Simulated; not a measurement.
**An F vacancy in rocksalt KF, 63 atoms, charge +1**

Aim: the barrier for an atom's jump, from a relaxed start and a climbing-image band; single points by other levels frame it (PBEsol and HSE06).

Program: unnamed code, PAW, plane waves. These are calculated values, not measurements.

### Step 1. The system as built

63 atoms (31 F, 32 K); a = 10.612 Å, b = 10.612 Å, c = 10.612 Å, α = 90.00°, β = 90.00°, γ = 90.00°. All atoms were shaken off their sites by about 0.02 Å along each axis. Defect site 1: (0.250, 0.500, 0.500).

Plan of the steps: (2) PBEsol relaxation at the single k point (¼, ¼, ¼), on 1 × NVIDIA GB300 Max-Q with 8 threads of Arm Neoverse-V2; (3) HSE06 single point at the single k point (¼, ¼, ¼), on 1 × NVIDIA GB300 Max-Q with 8 threads of Arm Neoverse-V2; (4) PBEsol band at the single k point (¼, ¼, ¼), on 1 × NVIDIA GB300 Max-Q with 8 threads of Arm Neoverse-V2; (5) HSE06 single point at the single k point (¼, ¼, ¼), on 1 × NVIDIA GB300 Max-Q with 8 threads of Arm Neoverse-V2.

### Step 2. Relaxing the atoms with PBEsol

The input, in.yaml:

```yaml
crystal:
  lattice:
    - [10.611928, 0.000000, 0.000000]
    - [0.000000, 10.611928, 0.000000]
    - [0.000000, 0.000000, 10.611928]
  atoms:
    - { symbol: F, position: [0.250472, 0.001309, 0.002007] }
    - { symbol: F, position: [0.250333, 0.000381, 0.498908] }
    - { symbol: F, position: [0.254556, 0.503090, 0.000365] }
    - { symbol: F, position: [0.749773, 0.999503, 0.001012] }
    - { symbol: F, position: [0.749923, 0.998013, 0.500281] }
    - { symbol: F, position: [0.749014, 0.500892, 0.001173] }
    - { symbol: F, position: [0.748664, 0.499043, 0.496947] }
    - { symbol: F, position: [0.998165, 0.249591, 0.001686] }
    - { symbol: F, position: [0.998628, 0.254621, 0.500311] }
    - { symbol: F, position: [0.999179, 0.749047, 0.999847] }
    - { symbol: F, position: [0.999784, 0.751066, 0.499697] }
    - { symbol: F, position: [0.500319, 0.250934, 0.998479] }
    - { symbol: F, position: [0.498094, 0.248532, 0.498482] }
    - { symbol: F, position: [0.498126, 0.749159, 0.000323] }
    - { symbol: F, position: [0.500918, 0.751986, 0.499973] }
    - { symbol: F, position: [0.998831, 0.996856, 0.249115] }
    - { symbol: F, position: [0.998994, 0.002283, 0.749679] }
    - { symbol: F, position: [0.000190, 0.500000, 0.252105] }
    - { symbol: F, position: [0.999956, 0.496121, 0.751901] }
    - { symbol: F, position: [0.497895, 0.002268, 0.249882] }
    - { symbol: F, position: [0.500199, 0.004503, 0.751438] }
    - { symbol: F, position: [0.497668, 0.500204, 0.246148] }
    - { symbol: F, position: [0.503265, 0.498999, 0.751721] }
    - { symbol: F, position: [0.251548, 0.247821, 0.250364] }
    - { symbol: F, position: [0.249961, 0.250448, 0.748202] }
    - { symbol: F, position: [0.250379, 0.750269, 0.251842] }
    - { symbol: F, position: [0.247339, 0.747408, 0.747301] }
    - { symbol: F, position: [0.749479, 0.250702, 0.248785] }
    - { symbol: F, position: [0.748526, 0.251994, 0.747965] }
    - { symbol: F, position: [0.750166, 0.751270, 0.248990] }
    - { symbol: F, position: [0.750859, 0.749766, 0.754081] }
    - { symbol: K, position: [0.000178, 0.001727, 0.000298] }
    - { symbol: K, position: [0.001707, 0.999317, 0.499853] }
    - { symbol: K, position: [0.997360, 0.502624, 0.002775] }
    - { symbol: K, position: [0.001772, 0.498477, 0.497985] }
    - { symbol: K, position: [0.498704, 0.997241, 0.997673] }
    - { symbol: K, position: [0.500123, 0.999621, 0.500440] }
    - { symbol: K, position: [0.500915, 0.501037, 0.998261] }
    - { symbol: K, position: [0.496882, 0.498994, 0.501701] }
    - { symbol: K, position: [0.248590, 0.250707, 0.000433] }
    - { symbol: K, position: [0.249933, 0.250147, 0.498951] }
    - { symbol: K, position: [0.246148, 0.749989, 0.997972] }
    - { symbol: K, position: [0.250383, 0.752155, 0.498505] }
    - { symbol: K, position: [0.747745, 0.248383, 0.000919] }
    - { symbol: K, position: [0.748117, 0.247059, 0.502065] }
    - { symbol: K, position: [0.750816, 0.754678, 0.998912] }
    - { symbol: K, position: [0.749190, 0.748455, 0.500708] }
    - { symbol: K, position: [0.247115, 0.000641, 0.251150] }
    - { symbol: K, position: [0.251027, 0.000520, 0.752730] }
    - { symbol: K, position: [0.255541, 0.495075, 0.251422] }
    - { symbol: K, position: [0.246718, 0.500380, 0.749157] }
    - { symbol: K, position: [0.750136, 0.000648, 0.248434] }
    - { symbol: K, position: [0.746346, 0.002074, 0.749002] }
    - { symbol: K, position: [0.749124, 0.498802, 0.247315] }
    - { symbol: K, position: [0.749555, 0.497954, 0.747585] }
    - { symbol: K, position: [0.997024, 0.251126, 0.251479] }
    - { symbol: K, position: [0.997527, 0.253166, 0.747984] }
    - { symbol: K, position: [0.997144, 0.749186, 0.248268] }
    - { symbol: K, position: [0.997712, 0.750782, 0.751734] }
    - { symbol: K, position: [0.498895, 0.253645, 0.249524] }
    - { symbol: K, position: [0.501015, 0.248186, 0.746055] }
    - { symbol: K, position: [0.503258, 0.750743, 0.252159] }
    - { symbol: K, position: [0.500145, 0.750978, 0.750015] }
  symmetry: { detect: false }
kpoints:
  mp_grid: { grid: [1, 1, 1], shift: [0.25, 0.25, 0.25] }
hamiltonian:
  xc: pbesol
total_charge: 1
scf:
  occupations: { method: fermi_dirac, width: 0.01 }
relax:
  f_tol: 0.03
  max_steps: 80
  escape_saddle: false
  adjacent_minimum: "off"
output:
  forces: true
  eigenvalues: true
  populations: true
  charged_corrections: { epsilon: 5.5 }
```

On the command line:

```bash
$ dft run in.yaml --threads 8 --pin off --max-ram 118750MiB --runs-dir r --events-out ev --progress --plain --backend cuda --devices 0,
```

From the report of the run (the log itself wasn't saved):

| item | value |
| --- | --- |
| plane waves | 23439 |
| k points | 1 |
| bands | 315 |
| electrons | 504 |
| SCF iterations of the last step | 8 |
| free energy (eV) | -73414.1382 |
| E at zero smearing (eV) | -73414.1382 |
| Fermi energy (eV) | 4.333 |
| largest force (eV/Å) | 0.004 on atom 23 |
| monopole term (eV) | 0.350 |

Run time: 4.6 s. Hardware: 1 × NVIDIA GB300 Max-Q with 8 threads of Arm Neoverse-V2, shared host; peak host memory 1.7 GiB.

Recorded steps of the relaxation:

| accepted step | energy change (eV) | largest force component (eV/Å) | SCF cycles |
| --- | --- | --- | --- |
| 1 | 0.000 | 0.803 | 7 |
| 2 | -0.740 | 0.113 | 7 |
| 3 | -0.778 | 0.004 | 8 |

Largest shifts, less the median shift:

| atom | shift (Å) | dx | dy | dz |
| --- | --- | --- | --- | --- |
| K50 | 0.207 | -0.064 | 0.052 | -0.190 |
| K35 | 0.202 | -0.200 | 0.017 | 0.020 |
| K39 | 0.201 | 0.199 | 0.011 | -0.020 |
| K51 | 0.184 | 0.027 | -0.003 | 0.182 |
| K41 | 0.175 | -0.007 | -0.175 | 0.009 |
| K43 | 0.153 | -0.011 | 0.152 | 0.015 |
| F23 | 0.119 | -0.093 | 0.012 | -0.073 |
| F15 | 0.099 | -0.068 | -0.072 | 0.000 |

Neighbours of the vacant site, before and after:

| atom | before (Å) | after (Å) | own shift (Å) |
| --- | --- | --- | --- |
| K39 | 2.620 | 2.821 | 0.203 |
| K41 | 2.651 | 2.825 | 0.174 |
| K51 | 2.644 | 2.826 | 0.184 |
| K50 | 2.639 | 2.828 | 0.207 |
| K43 | 2.676 | 2.829 | 0.154 |
| K35 | 2.634 | 2.832 | 0.199 |
| F13 | 3.749 | 3.672 | 0.081 |
| F23 | 3.789 | 3.673 | 0.118 |

At the single k point (¼, ¼, ¼) the filled levels end at 1.501 eV and the empty ones begin at 7.155 eV, a spacing of 5.65 eV.

### Step 3. HSE06 on the final geometry

The input, in.yaml:

```yaml
crystal:
  lattice:
    - [10.611928, 0.000000, 0.000000]
    - [0.000000, 10.611928, 0.000000]
    - [0.000000, 0.000000, 10.611928]
  atoms:
    - { symbol: F, position: [0.249455, 0.000247, 0.999912] }
    - { symbol: F, position: [0.249512, 0.000184, 0.499916] }
    - { symbol: F, position: [0.249661, 0.500294, 0.999883] }
    - { symbol: F, position: [0.749452, 0.000243, 0.999873] }
    - { symbol: F, position: [0.749513, 0.000076, 0.499883] }
    - { symbol: F, position: [0.749582, 0.500266, 0.999827] }
    - { symbol: F, position: [0.749478, 0.500090, 0.499710] }
    - { symbol: F, position: [0.000625, 0.251470, 0.999943] }
    - { symbol: F, position: [0.004356, 0.255190, 0.499871] }
    - { symbol: F, position: [0.000703, 0.749025, 0.999929] }
    - { symbol: F, position: [0.004445, 0.745259, 0.499946] }
    - { symbol: F, position: [0.498240, 0.251509, 0.999674] }
    - { symbol: F, position: [0.494468, 0.255096, 0.499690] }
    - { symbol: F, position: [0.498243, 0.749087, 0.999854] }
    - { symbol: F, position: [0.494672, 0.745298, 0.499905] }
    - { symbol: F, position: [0.000663, 0.000093, 0.251137] }
    - { symbol: F, position: [0.000674, 0.000304, 0.748704] }
    - { symbol: F, position: [0.004598, 0.500139, 0.254913] }
    - { symbol: F, position: [0.004415, 0.500154, 0.745053] }
    - { symbol: F, position: [0.498247, 0.000247, 0.251073] }
    - { symbol: F, position: [0.498252, 0.000300, 0.748682] }
    - { symbol: F, position: [0.494673, 0.500174, 0.254645] }
    - { symbol: F, position: [0.494655, 0.500220, 0.744835] }
    - { symbol: F, position: [0.249497, 0.254977, 0.254722] }
    - { symbol: F, position: [0.249444, 0.255181, 0.744796] }
    - { symbol: F, position: [0.249585, 0.745155, 0.254917] }
    - { symbol: F, position: [0.249453, 0.745218, 0.744902] }
    - { symbol: F, position: [0.749459, 0.251379, 0.250936] }
    - { symbol: F, position: [0.749401, 0.251441, 0.748469] }
    - { symbol: F, position: [0.749560, 0.748979, 0.251060] }
    - { symbol: F, position: [0.749521, 0.749010, 0.748760] }
    - { symbol: K, position: [0.998285, 0.000310, 0.999913] }
    - { symbol: K, position: [0.996755, 0.000097, 0.499934] }
    - { symbol: K, position: [0.996731, 0.500263, 0.000030] }
    - { symbol: K, position: [0.983145, 0.500181, 0.499868] }
    - { symbol: K, position: [0.500593, 0.000218, 0.999876] }
    - { symbol: K, position: [0.502275, 0.000163, 0.499816] }
    - { symbol: K, position: [0.502387, 0.500320, 0.999652] }
    - { symbol: K, position: [0.515851, 0.500153, 0.499810] }
    - { symbol: K, position: [0.249443, 0.247475, 0.999806] }
    - { symbol: K, position: [0.249426, 0.233772, 0.499783] }
    - { symbol: K, position: [0.249423, 0.752976, 0.999938] }
    - { symbol: K, position: [0.249533, 0.766575, 0.499854] }
    - { symbol: K, position: [0.749366, 0.249024, 0.999757] }
    - { symbol: K, position: [0.749414, 0.247279, 0.499739] }
    - { symbol: K, position: [0.749506, 0.751515, 0.999850] }
    - { symbol: K, position: [0.749560, 0.752864, 0.499891] }
    - { symbol: K, position: [0.249448, 0.000134, 0.247107] }
    - { symbol: K, position: [0.249455, 0.000252, 0.752708] }
    - { symbol: K, position: [0.249741, 0.500064, 0.233496] }
    - { symbol: K, position: [0.249450, 0.500212, 0.766261] }
    - { symbol: K, position: [0.749486, 0.000187, 0.248658] }
    - { symbol: K, position: [0.749429, 0.000257, 0.751036] }
    - { symbol: K, position: [0.749520, 0.500150, 0.246968] }
    - { symbol: K, position: [0.749523, 0.500156, 0.752579] }
    - { symbol: K, position: [0.998578, 0.249338, 0.249088] }
    - { symbol: K, position: [0.998557, 0.249477, 0.750684] }
    - { symbol: K, position: [0.998685, 0.750947, 0.249074] }
    - { symbol: K, position: [0.998621, 0.751079, 0.750770] }
    - { symbol: K, position: [0.500309, 0.249366, 0.248846] }
    - { symbol: K, position: [0.500258, 0.249376, 0.750521] }
    - { symbol: K, position: [0.500450, 0.751048, 0.249030] }
    - { symbol: K, position: [0.500342, 0.751063, 0.750708] }
  symmetry: { detect: false }
kpoints:
  mp_grid: { grid: [1, 1, 1], shift: [0.25, 0.25, 0.25] }
hamiltonian:
  xc: hse06
total_charge: 1
scf:
  occupations: { method: fermi_dirac, width: 0.01 }
output:
  forces: true
  eigenvalues: true
  populations: true
  charged_corrections: { epsilon: 5.5 }
  eigenstates: { kpoints: [[0.25, 0.25, 0.25]], e_range: [-6.0, 6.0], localisation: true }
```

On the command line:

```bash
$ dft run in.yaml --threads 8 --pin off --max-ram 118750MiB --runs-dir r --events-out ev --progress --plain --backend cuda --devices 0,
```

The log of the run:

```text
Pseudopotentials: kind: paw
Functional definition: HSE06
  parameter a = 0.25
  parameter omega = 0.11/bohr
  exchange = pbe_x - a*pbe_x_sr(omega) + a*exact_x_sr(omega)
  correlation = pbe_c
Crystal: 63 atoms, lattice volume = 1195.041 Å³
Basis set: ecut = 420 eV, 23439 PW (Γ), exchange–correlation on 144×144×144 points (8 copies of the dense FFT grid, shifted against one another)
Bands: 315, of which v1, the nominal top of the filled ones, is band 252 counted from 1 (251 counted from 0)
Symmetry: 1 space group operations
k-points: 1
Non-local potential: F, projectors of the file, l = 0: 2, l = 1: 2, l = 2: 1
Non-local potential: K, projectors of the file, l = 0: 3, l = 1: 2, l = 2: 2
PAW form: soft (Blöchl's): semilocal exchange-correlation on the pseudo side does not see the compensation charge
PAW frozen core: F, regenerated for the run's functional, and the local potential with it (the file was generated under x = pbe(κ = 0.804, μ = 0.2195149727645171), c = pbe(β = 0.06672455060314922))
PAW frozen core: K, regenerated for the run's functional, and the local potential with it (the file was generated under x = pbe(κ = 0.804, μ = 0.2195149727645171), c = pbe(β = 0.06672455060314922))
PAW one-centre angular grid: F, 110 points (default); XC on 64 Gauss nodes
PAW one-centre angular grid: K, 110 points (default); XC on 64 Gauss nodes
Initial density: superposition of atomic densities (neutral atoms scaled as one to the charged cell's electrons: chi_scale 0, normalization atom), corrected by the library's trained network
Initial wavefunctions: pseudopotential atomic-orbital guess
Functional: x = pbe(κ = 0.804, μ = 0.2195149727645171), c = pbe(β = 0.06672455060314922), warm-up for x = pbe(κ = 0.804, μ = 0.2195149727645171) + 0.25 (exact − pbe) at short range (hse, ω = 0.20786987370883472 Å⁻¹), c = pbe(β = 0.06672455060314922); HSE06 as pw.x's `hse` composes it (authors' and Libxc's form: `xc: wpbeh`)
SCF iter   1: F=—  HF=-74355.941274 eV  |F-HF|=—  |Δ(HF+E_count)|=         —  Δρ=4.57e-3  dr2=2.43e-1  ethr=1.77e-3  ⟨swp⟩=15.0  Hψ=1719  notcnv=0
preconditioner: auto → none  [insulator: Δε(μ)=5.650 eV  Ē_g=16.284 eV  σ=0.010 eV  W_gap=1.00  n_scr=250 (ndim 8)  ℏωp=22.5 eV  f_vac=0.121  D(μ)=0.00/eV (n_scr^D=0)]
SCF iter   2: F=—  HF=-74355.940628 eV  |F-HF|=—  |Δ(HF+E_count)|=   6.45e-4  Δρ=2.52e-3  dr2=5.53e-2  ethr=4.82e-5  ⟨swp⟩=6.0  Hψ=1136  notcnv=0
SCF iter   3: F=—  HF=-74355.930821 eV  |F-HF|=—  |Δ(HF+E_count)|=   9.81e-3  Δρ=6.61e-4  dr2=6.29e-3  ethr=1.10e-5  ⟨swp⟩=6.0  Hψ=898  notcnv=0
[... 2 lines left out ...]
SCF 1 stopped early in 4 iterations: F = -74355.934245 eV  dr2 = 6.29e-4
Initial density: handed on by an earlier stage of this run
Initial wavefunctions: those handed on with the density
Functional: x = pbe(κ = 0.804, μ = 0.2195149727645171) + 0.25 (exact − pbe) at short range (hse, ω = 0.20786987370883472 Å⁻¹), c = pbe(β = 0.06672455060314922); HSE06 as pw.x's `hse` composes it (authors' and Libxc's form: `xc: wpbeh`)
[... 1 line left out ...]
Frozen-core exchange: fock
[... 3 lines left out ...]
[... 3 lines of SCF cycles left out ...]
[... 2 lines left out ...]
SCF 2 stopped early in 7 iterations: F = -74378.527289 eV  dr2 = 1.82e-5
  Residual-converged pass: ⟨swp⟩=3.0  Hψ=695  notcnv=0  max |occ|·‖R‖ = 6.0e-6 eV (tolerance 6.7e-6 eV)  dr2=1.81e-5  dr2_onsite=2.53e-7  max |Δocc| = 0.0e0
hybrid outer 1: dexx = +1.268e-1 eV, tail = 1.88e-4 eV
[... 3 lines left out ...]
SCF iter   3: F=—  HF=-74378.528655 eV  |F-HF|=—  |Δ(HF+E_count)|=   2.67e-6  Δρ=9.02e-6  dr2=4.64e-7  ethr=1.61e-10  ⟨swp⟩=9.0  Hψ=957  notcnv=0  defer=5
SCF iter   4: F=—  HF=-74378.528655 eV  |F-HF|=—  |Δ(HF+E_count)|=   9.29e-8  Δρ=2.62e-6  dr2=7.41e-8  ethr=8.87e-11  ⟨swp⟩=9.0  Hψ=779  notcnv=0  defer=1
SCF iter   5: F=-74378.528655 eV  HF=-74378.528655 eV  |F-HF|=3.29e-9  |Δ(HF+E_count)|=   1.79e-8  Δρ=6.70e-7  dr2=5.12e-9  ethr=1.14e-11  ⟨swp⟩=5.0  Hψ=690  notcnv=0
SCF 3 converged in 5 iterations: F = -74378.528655 eV  dr2 = 5.12e-9
[... 48 lines left out ...]
  atom  19  F      0.00148298     0.00253319    -0.00325998
  atom  20  F      0.00138573    -0.00159210    -0.00134019
  atom  21  F      0.00033127    -0.00222517    -0.00038408
  atom  22  F     -0.00095838     0.00074638     0.00335390
  atom  23  F     -0.00430763     0.00042447    -0.00185255
  atom  24  F     -0.00093685     0.00336335     0.00138960
  atom  25  F     -0.00059359     0.00171933     0.00011662
  atom  26  F     -0.00055063    -0.00133733    -0.00028075
  atom  27  F      0.00077754    -0.00013258    -0.00040709
  atom  28  F     -0.00003689    -0.00105413     0.00005692
  atom  29  F      0.00052108    -0.00136987     0.00271640
  atom  30  F     -0.00031970     0.00009559    -0.00028312
  atom  31  F     -0.00078192     0.00025917    -0.00184366
  atom  32  K      0.00136268    -0.00142383    -0.00002330
  atom  33  K      0.00011612     0.00204585    -0.00028049
  atom  34  K      0.00273498    -0.00110991    -0.00203965
  atom  35  K      0.05374654     0.00029792     0.00176825
  atom  36  K     -0.00089642     0.00127103    -0.00066345
  atom  37  K     -0.00177388     0.00056479     0.00113347
  atom  38  K     -0.00265429    -0.00109995     0.00232464
  atom  39  K     -0.05365340     0.00085779    -0.00131812
  atom  40  K      0.00040299     0.00144573    -0.00004238
  atom  41  K      0.00004036     0.05536146     0.00008850
  atom  42  K      0.00205456    -0.00082994    -0.00060959
  atom  43  K      0.00047063    -0.05560947     0.00177074
  atom  44  K      0.00207392     0.00256931    -0.00020363
  atom  45  K      0.00075599     0.00387659     0.00008158
  atom  46  K      0.00008928    -0.00405951     0.00058872
  atom  47  K     -0.00084198    -0.00017165    -0.00007254
  atom  48  K      0.00072465     0.00022449     0.00162151
  atom  49  K      0.00036073    -0.00086763    -0.00283927
  atom  50  K     -0.00360372     0.00146820     0.05456600
  atom  51  K      0.00172525     0.00011635    -0.05518512
  atom  52  K      0.00025814    -0.00066245     0.00262839
  atom  53  K      0.00091462    -0.00092108    -0.00166925
  atom  54  K      0.00046227     0.00057241     0.00343961
  atom  55  K      0.00031974     0.00154197    -0.00133506
  atom  56  K      0.00082699    -0.00163951    -0.00207309
  atom  57  K      0.00006658    -0.00326930     0.00154111
  atom  58  K     -0.00031157     0.00184089    -0.00043503
  atom  59  K      0.00004291     0.00028473     0.00106704
  atom  60  K      0.00117230    -0.00148476     0.00017545
  atom  61  K      0.00111051    -0.00041870     0.00231795
  atom  62  K     -0.00069810     0.00054558    -0.00116293
  atom  63  K      0.00039667     0.00185826     0.00050841
  max |Σ_I F_I| component: 9.89e-4 eV/Å
--- Charged-cell corrections in eV (Makov–Payne, q = +1.000 e, ε = 5.500) ---
  F (periodic)     = -74378.528656  (uncorrected; the corrections below are reported, never added to it)
  E_corr1          = +0.350001  (monopole, q²α_M/2εL)
  F Makov-Payne    = -74378.178655  (F + E_corr1; no measured alignment; for a localised charge, not one spread in a band: unchecked)
--- Band table (eV) ---
[... 1 line left out ...]
--- Löwdin populations: 63 sites ---
  site symbol       q [e]
     0      F      7.8033
     1      F      7.8026
     2      F      7.8026
     3      F      7.8030
     4      F      7.8033
     5      F      7.8033
     6      F      7.8026
     7      F      7.8027
     8      F      7.8026
     9      F      7.8027
    10      F      7.8026
    11      F      7.8027
    12      F      7.8026
    13      F      7.8027
    14      F      7.8026
    15      F      7.8027
    16      F      7.8027
    17      F      7.8026
    18      F      7.8026
    19      F      7.8027
    20      F      7.8027
    21      F      7.8026
    22      F      7.8026
    23      F      7.8026
    24      F      7.8026
    25      F      7.8025
    26      F      7.8026
    27      F      7.8027
    28      F      7.8027
    29      F      7.8027
    30      F      7.8027
    31      K      8.1269
    32      K      8.1264
    33      K      8.1264
    34      K      8.1175
    35      K      8.1269
    36      K      8.1264
    37      K      8.1264
    38      K      8.1175
    39      K      8.1264
    40      K      8.1175
    41      K      8.1264
    42      K      8.1175
    43      K      8.1269
    44      K      8.1264
    45      K      8.1269
    46      K      8.1264
    47      K      8.1264
    48      K      8.1264
    49      K      8.1175
    50      K      8.1175
    51      K      8.1269
    52      K      8.1269
    53      K      8.1264
    54      K      8.1264
    55      K      8.1279
    56      K      8.1278
    57      K      8.1278
    58      K      8.1278
    59      K      8.1278
    60      K      8.1278
    61      K      8.1278
    62      K      8.1279
  spilling = 0.004186 (of n_electrons = 504.000000)
```

It took 24 s on 1 × NVIDIA GB300 Max-Q with 8 threads of Arm Neoverse-V2, shared host; peak host memory 3.5 GiB.

At the single k point (¼, ¼, ¼) the filled levels end at 0.024 eV and the empty ones begin at 7.393 eV, a spacing of 7.37 eV.

The states next to the gap (eigenstates.tsv), from the top filled level:

| level (eV) | spin | filling | atoms sharing it | main element | its share | largest atom |
| --- | --- | --- | --- | --- | --- | --- |
| -0.03 | both | 2.00 | 12.4 | F | 0.96 | F17 (0.13) |
| -0.02 | both | 2.00 | 15.7 | F | 0.96 | – |
| -0.02 | both | 2.00 | 14.6 | F | 0.96 | F20 (0.12) |
| -0.02 | both | 2.00 | 14.5 | F | 0.96 | F12 (0.13) |
| -0.01 | both | 2.00 | 14.5 | F | 0.96 | – |
| 0.00 | both | 2.00 | 17.5 | F | 0.97 | – |
| 0.00 | both | 2.00 | 17.2 | F | 0.97 | F4 (0.10) |
| 7.37 | both | 0.00 | 9.7 | K | 0.81 | K39 (0.13) |

The largest force by HSE06 is only 0.06 eV/Å (on K43), so the positions lie close to this level's own in this cell.

[end of part 1 of 2]
